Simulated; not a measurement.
# TmCoAu3: from a guess to a relaxed structure, part 2 of 2

The task: take a trial cell of TmCoAu3 to zero force and stress.

DFT PBE, scalar-relativistic, plane waves, PAW; 4f electrons in the core of a trivalent norm-conserving potential. Earlier steps stand in the parts before.

### Step 4. Final relaxation

The end of the coarse run is made exact in the group found at a tolerance of 0.06 Å and reduced to its primitive cell.

Input file input.yaml:

```yaml
crystal:
  lattice:
    - [4.7746706645, 0.0, 0.0]
    - [0.0, 4.7746706645, 0.0]
    - [0.0, 0.0, 4.7746706645]
  atoms:
    - { symbol: Tm, position: [0.0, 0.0, 0.0] }
    - { symbol: Co, position: [0.5, 0.5, 0.5], spin: 1.88 }
    - { symbol: Au, position: [0.0, 0.5, 0.5] }
    - { symbol: Au, position: [0.5, 0.0, 0.5] }
    - { symbol: Au, position: [0.5, 0.5, 0.0] }
basis:
  ecutwfc: 690
kpoints:
  mp_grid: { grid: [8, 8, 8] }
hamiltonian:
  xc: pbe
  pseudopotentials:
    kind: paw
    paw: { Tm: "pseudopotentials/pbe/nc/lanthanide_3plus/Tm.nc.paw" }
scf:
  occupations: { method: gaussian, width: 0.1 }
output:
  forces: true
  stress: true
  eigenvalues: true
  populations: true
magnetization:
  spin_polarized: true
relax:
  adjacent_minimum: "off"
  f_tol: 0.01
  max_steps: 80
  cell: { stress_tol: 0.05 }
```

Started as:

```sh
dft run input.yaml --threads 1 --pin off --max-ram 2560MiB --backend cpu --events-out ev --progress --plain --runs-dir out
```

Output (excerpt; [...] marks lines left out):

```text
Warning: RAYON_NUM_THREADS=1 ignored (pool sized by the plan → 1); use --threads N
Tm: read from a norm-conserving record beside PAW files; such a site has no one-centre terms, and under a hybrid no exact exchange with its core (scaled_semilocal), whatever hamiltonian.pseudopotentials.frozen_core_exchange says
[...]
Pseudopotentials: kind: paw
Pseudopotential: Tm, nc, valence charge 11, recommended cutoff 680.284656 eV (normal), <dir>
Pseudopotential: Co, paw, valence charge 17, recommended cutoff 420 eV (normal), Co.paw
Pseudopotential: Au, paw, valence charge 19, recommended cutoff 420 eV (normal), Au.paw
Functional definition: PBE
[...]
Crystal: 5 atoms, lattice volume = 108.850 Å³
Basis set: ecut = 690 eV, 4457 PW (Γ), exchange–correlation on 90×90×90 points (8 copies of the dense FFT grid, shifted against one another)
[...]
--- Relaxed structure (3 steps of the walk, 3 accepted, 1 SCFs on fresh bases) ---
  F+E_penalty+E_count = -45821.50746034 eV   max|allowed force component| = 6.394e-29 eV/Å   (the final SCF, on the basis selected at the relaxed cell)
  cell:  # Å, volume = 108.4784 Å³
    - [4.769224454008788, -6.419766481290786e-35, -1.6049416203226965e-35]
    - [-3.209883240645393e-35, 4.769224454008788, 0.0]
    - [-1.6049416203226965e-35, 0.0, 4.769224454008788]
  atoms:
    - { symbol: Tm, position: [-1.7815240433193478e-35, 6.050459015039136e-36, -2.016819671626721e-36] }
    - { symbol: Co, position: [0.5, 0.5, 0.5] }
    - { symbol: Au, position: [2.2521152999707806e-35, 0.5, 0.5] }
    - { symbol: Au, position: [0.5, 6.050459015063593e-36, 0.5] }
    - { symbol: Au, position: [0.5, 0.5, -3.3613661194593924e-37] }
--- Löwdin populations: 5 sites ---
  site symbol       q [e]    m [muB]
     0     Tm     10.7460    -0.0432
     1     Co     16.7996     1.5564
     2     Au     18.8954     0.0435
     3     Au     18.8954     0.0435
     4     Au     18.8954     0.0435
  spilling = 0.009039 (of n_electrons = 85.000000)
```

It took 5.7 min on 1 thread of Intel Xeon at 2.70GHz, shared host; peak memory 0.92 GiB.

Step by step:

| step | E - E(step 1) (eV/cell) | largest force component (eV/Å) | pressure (GPa) | volume (Å³) |
| --- | --- | --- | --- | --- |
| 1 | 0.0000 | 0.0000 | -0.32 | 108.85 |
| 2 | -0.0006 | 0.0000 | 0.05 | 108.42 |
| 3 | -0.0006 | 0.0000 | 0.00 | 108.48 |
| 4 | -0.0004 | 0.0000 | 0.00 | 108.48 |

Step 1 is the start. Step 4 repeats the geometry before it on a plane-wave basis chosen anew for that cell, so its energy need not be comparable with the rows above.

|  | before | after | change |
| --- | --- | --- | --- |
| a (Å) | 4.775 | 4.769 | -0.1 % |
| b (Å) | 4.775 | 4.769 | -0.1 % |
| c (Å) | 4.775 | 4.769 | -0.1 % |
| volume (Å³/atom) | 21.77 | 21.70 | -0.3 % |
| shortest distance (Å) | 2.387 | 2.385 | -0.1 % |
| space group (0.01 Å) | Pm-3m | Pm-3m | same |

The run keeps the 48 symmetry operations of the start, so it could not have lowered the symmetry.

Site by site:

```tsv
atom	moment in the atom's sphere (μB)	Löwdin electrons
Tm1	-0.02	10.75
Co2	1.57	16.80
Au3	0.03	18.90
Au4	0.03	18.90
Au5	0.03	18.90
```

The Löwdin counts miss 0.77 of the 85 electrons, which the atomic orbitals do not span, so they are no charges.

### Step 5. Results

This closing draws on all 2 parts. Changes of volume or cell count from the first structure of part 1.

| quantity | value |
| --- | --- |
| symmetry at the end (tolerance 0.05 Å) | space group Pm-3m (No. 221) |
| conventional cell | a = 4.769 Å, b = 4.769 Å, c = 4.769 Å, α = 90.00°, β = 90.00°, γ = 90.00° |
| volume | 21.70 Å³/atom |
| energy over the elements | +0.10 eV/atom |
| gap on the mesh | none (metal) |
| total moment | 1.55 μB/cell |

The space group Pm-3m (No. 221) is kept, and the volume per atom grows by 16.3 % from the first guess. The formation energy is positive, so the separate elements lie lower. No finished test with a distortion of lower symmetry is shown, so the end may be a saddle point. Spin-orbit coupling is left out for Au, Tm. The lanthanide's 4f electrons sit in the core of its potential, so it is trivalent by construction and shows no f bands or moments. Other magnetic orders were not searched.

